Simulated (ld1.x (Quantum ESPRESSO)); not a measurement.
**Pseudopotential generation for Rb: TM, PBEsol**

Aim: build the potential from the settings below, then test how well it stands in for the atom: other configurations, scattering, ghost states and the plane-wave cutoff that it needs.

Method: ld1.x (Quantum ESPRESSO) 7.5, PBEsol, scalar-relativistic.

## Step 1: Settings

Typed settings, in words:

| Quantity | Value |
| --- | --- |
| element | rubidium (Rb, Z = 37) |
| type | norm-conserving Troullier–Martins (Kleinman–Bylander form) |
| frozen core | [Kr] |
| valence charge | 1 |
| reference configuration | 5s1 5p0 |
| partial waves | 5s (bound): rc 3.00 bohr; 5p (bound, empty): rc 4.20 bohr; 4d channel at 0.3 Ry: rc 4.25 bohr; 4f channel at 0.05 Ry: rc 3.55 bohr |
| local potential | the f channel |
| core correction | not asked for |

The outer shells as boxes (Hund's rule for the drawing; the calculation is spin-unpolarised):

```
[Kr] core
5s [↑ ]
5p [  ][  ][  ]
```

## Step 2: The generation run

The input, Rb.in:

```
 &input
   title='Rb', zed=37., rel=1, dft='PBESOL', iswitch=3,
   config='[Kr] 4d-2 4f-2 5s1 5p0',
   nld=4, rlderiv=4.60, eminld=-2.0, emaxld=5.0, deld=0.02
 /
 &inputp
   pseudotype=2, tm=.true., lloc=3,
   nlcc=.false.,
   file_pseudopw='Rb.UPF', file_wfcaegen='ae.wfc', file_wfcncgen='nc.wfc', file_beta='beta', file_chi='chi'
 /
4
5S  1  0   1.00   0.00  3.00  3.00  0.0
5P  2  1   0.00   0.00  4.20  4.20  0.0
4D  3  2  -2.00   0.30  4.25  4.25  0.0
4F  4  3  -2.00   0.05  3.55  3.55  0.0
 &test
   configts(1)='5s1 5p0'
 /
```

Started as:

```
$ ld1.x < Rb.in > Rb.out
```

Output in Rb.out (without the banner and most projector matrices):

```text
     Program LD1 v.7.5
     --------------------------- All-electron run ----------------------------

     Rb
     scalar relativistic calculation

     atomic number is 37.00
     dft =PBESOL   lsd =0 sic =0 latt =0  beta=0.20 tr2=1.0E-14
     Exchange-correlation= PBESOL
                           (   1   4  10   8   0   0   0)
     mesh =1219 r(mesh) = 100.89517 a.u. xmin = -7.00 dx = 0.01250
     1 Ry =  13.60569312 eV, c = 137.03599908

     n l     nl                  e(Ry)          e(Ha)          e(eV)
     1 0     1S 1( 2.00)     -1104.1761      -552.0880    -15023.0808
     2 0     2S 1( 2.00)      -147.5052       -73.7526     -2006.9111
     2 1     2P 1( 6.00)      -130.7933       -65.3966     -1779.5330
     3 0     3S 1( 2.00)       -21.8699       -10.9349      -297.5545
     3 1     3P 1( 6.00)       -16.5117        -8.2559      -224.6534
     4 0     4S 1( 2.00)        -2.3450        -1.1725       -31.9055
     4 1     4P 1( 6.00)        -1.1744        -0.5872       -15.9783
     3 2     3D 1(10.00)        -7.6431        -3.8216      -103.9899
     5 0     5S 1( 1.00)        -0.1633        -0.0817        -2.2222
     5 1     5P 1( 0.00)        -0.0542        -0.0271        -0.7372

     final scf error:  4.3E-15 reached in  36 iterations

     Etot =   -5958.688803 Ry,   -2979.344401 Ha,  -81072.091263 eV

     Ekin =    6102.143160 Ry,    3051.071580 Ha,   83023.887221 eV
     Encl =  -14364.473601 Ry,   -7182.236801 Ha, -195438.619689 eV
     Eh   =    2501.207354 Ry,    1250.603677 Ha,   34030.659694 eV
     Exc  =    -197.565715 Ry,     -98.782857 Ha,   -2688.018490 eV

     normalization and overlap integrals

     s(1S/1S) =  1.000000  <r> =   0.0403  <r2> =    0.0022  r(max) =   0.0264
     s(2S/2S) =  1.000000  <r> =   0.1779  <r2> =    0.0373  r(max) =   0.1498
     s(2P/2P) =  1.000000  <r> =   0.1552  <r2> =    0.0294  r(max) =   0.1196
     s(3S/3S) =  1.000000  <r> =   0.5110  <r2> =    0.2999  r(max) =   0.4500
     s(3P/3P) =  1.000000  <r> =   0.5191  <r2> =    0.3150  r(max) =   0.4444
     s(4S/4S) =  1.000000  <r> =   1.4551  <r2> =    2.4163  r(max) =   1.2543
     s(4P/4P) =  1.000000  <r> =   1.7257  <r2> =    3.4616  r(max) =   1.4213
     s(3D/3D) =  1.000000  <r> =   0.5255  <r2> =    0.3385  r(max) =   0.3922
     s(5S/5S) =  1.000000  <r> =   5.2495  <r2> =   31.6614  r(max) =   4.4330
     s(5P/5P) =  1.000000  <r> =   7.5310  <r2> =   65.6566  r(max) =   6.1354

     ------------------------ End of All-electron run ------------------------

     --------------------- Generating NC pseudopotential ---------------------

      Generating local pot.: lloc=3, matching radius rcloc =   3.5500

      Wfc   5S  rcut= 2.972  Using Troullier-Martins method

      Wfc   5P  rcut= 4.217  Using Troullier-Martins method

      Wfc   4D  rcut= 4.217  Using Troullier-Martins method

     ------------------- End of pseudopotential generation -------------------

     [... the all-electron block is printed once more ...]


     Computing logarithmic derivative in   4.57383
     Message from routine run_pseudo:
     Warning: convergence not achieved
     Computing logarithmic derivative in   4.57383
     Computing the partial wave expansion
     R is outside the sphere for l=    0 j= 0.00
     R is outside the sphere for l=    1 j= 0.00
     R is outside the sphere for l=    2 j= 0.00
       no projector for channel:   3

     ---------------------- Testing the pseudopotential ----------------------

     Rb
     scalar relativistic calculation

     atomic number is 37.00   valence charge is  1.00
     dft =PBESOL   lsd =0 sic =0 latt =0  beta=0.20 tr2=1.0E-14
     mesh =1219 r(mesh) = 100.89517 xmin = -7.00 dx = 0.01250

     n l     nl             e AE (Ry)        e PS (Ry)    De AE-PS (Ry)
     1 0     5S   1( 1.00)       -0.16333       -0.16333       -0.00000
     2 1     5P   1( 0.00)       -0.05418       -0.05418       -0.00000

     eps = 1.9E-12  iter =201

     Etot =   -5958.688803 Ry,   -2979.344401 Ha,  -81072.091263 eV
     Etotps =    -0.287248 Ry,      -0.143624 Ha,      -3.908213 eV

     Ekin =       0.095711 Ry,       0.047856 Ha,       1.302221 eV
     Encl =      -0.527089 Ry,      -0.263544 Ha,      -7.171411 eV
     Ehrt =       0.171878 Ry,       0.085939 Ha,       2.338517 eV
     Ecxc =      -0.161571 Ry,      -0.080785 Ha,      -2.198280 eV
     Epseu=       0.133822 Ry,       0.066911 Ha,       1.820740 eV

     ---------------------- End of pseudopotential test ----------------------
```

Run time: 2 s. Hardware: 1 thread of Neoverse-V2, shared host. (Generation and the later configuration tests together.)

Partial waves on a coarse radial grid (AE all-electron, PS pseudo):

| r (bohr) | 5p AE | 5p PS |
| --- | --- | --- |
| 0.213 | 0.0180 | 0.0014 |
| 0.425 | 0.0697 | 0.0054 |
| 0.638 | -0.0028 | 0.0119 |
| 0.850 | -0.0809 | 0.0205 |
| 1.062 | -0.1263 | 0.0309 |
| 1.275 | -0.1381 | 0.0427 |
| 1.488 | -0.1249 | 0.0555 |
| 1.700 | -0.0959 | 0.0689 |
| 1.912 | -0.0581 | 0.0828 |
| 2.125 | -0.0160 | 0.0975 |
| 2.338 | 0.0269 | 0.1131 |
| 2.550 | 0.0687 | 0.1299 |
| 2.762 | 0.1084 | 0.1485 |
| 2.975 | 0.1458 | 0.1693 |
| 3.188 | 0.1803 | 0.1922 |
| 3.400 | 0.2119 | 0.2167 |
| 3.613 | 0.2410 | 0.2423 |
| 3.825 | 0.2673 | 0.2675 |
| 4.038 | 0.2912 | 0.2912 |
| 4.250 | 0.3126 | 0.3126 |
| 4.462 | 0.3315 | 0.3315 |
| 4.675 | 0.3480 | 0.3480 |
| 4.888 | 0.3620 | 0.3620 |
| 5.100 | 0.3736 | 0.3736 |
| 5.313 | 0.3827 | 0.3827 |
| 5.525 | 0.3896 | 0.3896 |

## Step 3: Testing the new file in other configurations

The input, Rb.test.in:

```
 &input
   title='Rb', zed=37., rel=1, dft='PBESOL', iswitch=2,
   config='[Kr] 4d-2 4f-2 5s1 5p0'
 /
 &test
   file_pseudo='Rb.UPF', nconf=3,
   configts(1)='5s1 5p0',
   configts(2)='5s0.5 5p0',
   configts(3)='5s0 5p1'
 /
```

Started as:

```
$ ld1.x < Rb.test.in > Rb.test.out
```

Rb.test.out, the pseudopotential blocks, each with the warnings that came before it:

```text
     Warning: convergence not achieved
     ---------------------- Testing the pseudopotential ----------------------

     Rb
     scalar relativistic calculation

     atomic number is 37.00   valence charge is  1.00
     dft =PBESOL   lsd =0 sic =0 latt =0  beta=0.20 tr2=1.0E-14
     mesh =1219 r(mesh) = 100.89517 xmin = -7.00 dx = 0.01250

     n l     nl             e AE (Ry)        e PS (Ry)    De AE-PS (Ry)
     1 0     5S   1( 1.00)       -0.16333       -0.16333       -0.00000
     2 1     5P   1( 0.00)       -0.05418       -0.05418       -0.00000

     eps = 1.1E-11  iter =201

     Etot =   -5958.688803 Ry,   -2979.344401 Ha,  -81072.091264 eV
     Etotps =    -0.287248 Ry,      -0.143624 Ha,      -3.908213 eV

     Ekin =       0.095711 Ry,       0.047856 Ha,       1.302221 eV
     Encl =      -0.527089 Ry,      -0.263544 Ha,      -7.171411 eV
     Ehrt =       0.171878 Ry,       0.085939 Ha,       2.338517 eV
     Ecxc =      -0.161571 Ry,      -0.080785 Ha,      -2.198280 eV
     Epseu=       0.133822 Ry,       0.066911 Ha,       1.820740 eV

     ---------------------- End of pseudopotential test ----------------------

     Warning: convergence not achieved
     ---------------------- Testing the pseudopotential ----------------------

     Rb
     [...]
     n l     nl             e AE (Ry)        e PS (Ry)    De AE-PS (Ry)
     1 0     5S   1( 0.50)       -0.29712       -0.29472       -0.00240
     2 1     5P   1( 0.00)       -0.16081       -0.16311        0.00230

     eps = 1.3E-11  iter =201

     Etot =   -5958.574056 Ry,   -2979.287028 Ha,  -81070.530057 eV
     Etotps =    -0.172673 Ry,      -0.086337 Ha,      -2.349339 eV
     dEtot_ae =       0.114747 Ry
     dEtot_ps =       0.114575 Ry,   Delta E=       0.000171 Ry

     [...]
     ---------------------- End of pseudopotential test ----------------------

     ---------------------- Testing the pseudopotential ----------------------

     Rb
     [...]
     n l     nl             e AE (Ry)        e PS (Ry)    De AE-PS (Ry)
     1 0     5S   1( 0.00)       -0.20920       -0.19710       -0.01210  !
     2 1     5P   1( 1.00)       -0.09748       -0.09578       -0.00170

     eps = 7.7E-15  iter = 31

     Etot =   -5958.579114 Ry,   -2979.289557 Ha,  -81070.598870 eV
     Etotps =    -0.181110 Ry,      -0.090555 Ha,      -2.464126 eV
     dEtot_ae =       0.109689 Ry
     dEtot_ps =       0.106138 Ry,   Delta E=       0.003550 Ry

     [...]
     ---------------------- End of pseudopotential test ----------------------
```

The tests as a table, with energies relative to 5s1 5p0. A star marks tests that logged a warning. The frozen-core shift comes from a second all-electron run, not shown, with the core orbitals held at their reference shape; it is that run's ΔE less the relaxed one.

```tsv
valence configuration	charge	ΔE all-electron (eV)	error AE − PS (meV)	frozen-core shift (meV)
5s0.5 5p0 *	+0.5	1.561	+2.3	+3.0
5s0 5p1	0	1.492	+48	+9.8
```

## Step 4: Does it scatter like the atom?

Taken from the files of the generation run. The phase is arctan(r·u′/u) with u = r·R, unwrapped, with energies in Ry. A pole is an energy at which the radial function vanishes at the test radius. The pseudo phase is shifted by a multiple of π to meet the all-electron one at the reference energy. Levels narrower than the energy grid can be missing from the poles. The last column is the largest difference on the grid between −1 and +1 Ry.

```tsv
channel	radius (bohr)	reference (Ry)	poles AE	poles PS	window around the reference with phases within 0.05 rad (Ry)	largest difference near zero (rad)
s	4.57	-0.16	0.47, 3.21	-0.41, 0.51, 3.06	-0.4 to 1.2	3.135
p	4.57	-0.05	-1.16, 0.99, 3.86	0.26, 1.27, 3.96	-1.1 to 0.1	3.053
d	4.57	0.30	0.34, 2.09	0.34, 1.14, 3.45	0.1 to 0.6	1.632
f	4.57	0.05	1.46, 3.48	1.49, 3.82	below 2.0	0.007
```

Phases (rad) along the scan:

| E (Ry) | s AE | s PS | d AE | d PS |
| --- | --- | --- | --- | --- |
| -2.00 | 1.403 | 4.543 | 1.417 | 1.417 |
| -1.52 | 1.372 | 4.512 | 1.395 | 1.394 |
| -1.04 | 1.313 | 4.451 | 1.359 | 1.358 |
| -0.56 | 1.142 | 4.263 | 1.282 | 1.280 |
| -0.08 | -0.710 | -0.705 | 0.867 | 0.840 |
| 0.40 | -1.538 | -1.525 | -1.639 | -1.641 |
| 0.88 | -1.706 | -1.682 | -2.255 | -3.888 |
| 1.36 | -1.991 | -1.894 | -4.409 | -4.915 |
| 1.84 | -4.058 | -3.720 | -4.656 | -6.916 |
| 2.32 | -4.555 | -4.541 | -4.755 | -7.669 |
| 2.80 | -4.662 | -4.671 | -4.864 | -7.785 |
| 3.28 | -4.719 | -4.747 | -5.312 | -7.840 |
| 3.76 | -4.769 | -4.855 | -7.529 | -7.878 |
| 4.24 | -4.839 | -5.997 | -7.749 | -7.915 |
| 4.72 | -5.030 | -7.691 | -7.819 | -7.959 |

## Step 5: Plane-wave convergence, by spherical Bessel functions

This step uses the generator's waves and projectors in a separate script. Basis: spherical Bessel functions vanishing at 20 bohr, q² up to the cutoff; potential fixed at the reference.

All-electron valence levels (Ry): 5s -0.1633, 5p -0.0542. The lowest levels of each channel (Ry) by cutoff; the last column sums, over occupied levels, occupation times the distance from the level at 400 Ry. A positive value at high cutoff is not a bound level.

| cutoff (Ry) | s #1 | s #2 | p #1 | d #1 | f #1 | Σ f·Δε (mRy) |
| --- | --- | --- | --- | --- | --- | --- |
| 6 | -0.2654 | -0.1561 | -0.0537 | 0.0102 | 0.0832 | 7.2 |
| 8 | -0.3990 | -0.1626 | -0.0537 | 0.0082 | 0.0832 | 0.7 |
| 10 | -0.4105 | -0.1628 | -0.0537 | 0.0067 | 0.0832 | 0.5 |
| 12 | -0.4108 | -0.1629 | -0.0537 | 0.0051 | 0.0832 | 0.5 |
| 400 | -0.4151 | -0.1633 | -0.0537 | 0.0034 | 0.0832 | 0.0 |

The sum stays within 10 mRy from 6 Ry or less and within 1 mRy from 8 Ry. The sum leaves out empty levels, which can need more. Ghost test: ghost state, bound below the all-electron valence or empty levels of the same l: s at -5.6 eV.

## Step 6: Summary of results

| quantity | value |
| --- | --- |
| cutoffs for 10 and 1 mRy, occupied levels | 6 Ry or less and 8 Ry |
| bound ghosts | s at -5.65 eV |
| largest test error (AE − PS) | +48 meV, for 5s0 5p1 |
| largest phase difference near zero energy, channels read | 3.135 rad |

**Reading.** A bound ghost (s) makes it unfit for use: electrons can fall into a state that the atom doesn't have. By total energies transferability is fair: the largest error is 48 meV on 1.5 eV, for 5s0 5p1. Freezing the core alone would shift it much less, so the error comes from the pseudisation. It counts as soft on the atom at that tolerance, with 6 Ry or less needed at the looser tolerance. Near zero energy the largest phase difference among the channels read is 3.14 rad, in the s channel. A step near π is an extra or missing state, not a misfit of shape. The pseudo curves have poles with no partner nearby in the atom's: s at -0.41 Ry, p at 0.26 Ry. At positive energy that is a spurious or a displaced resonance.
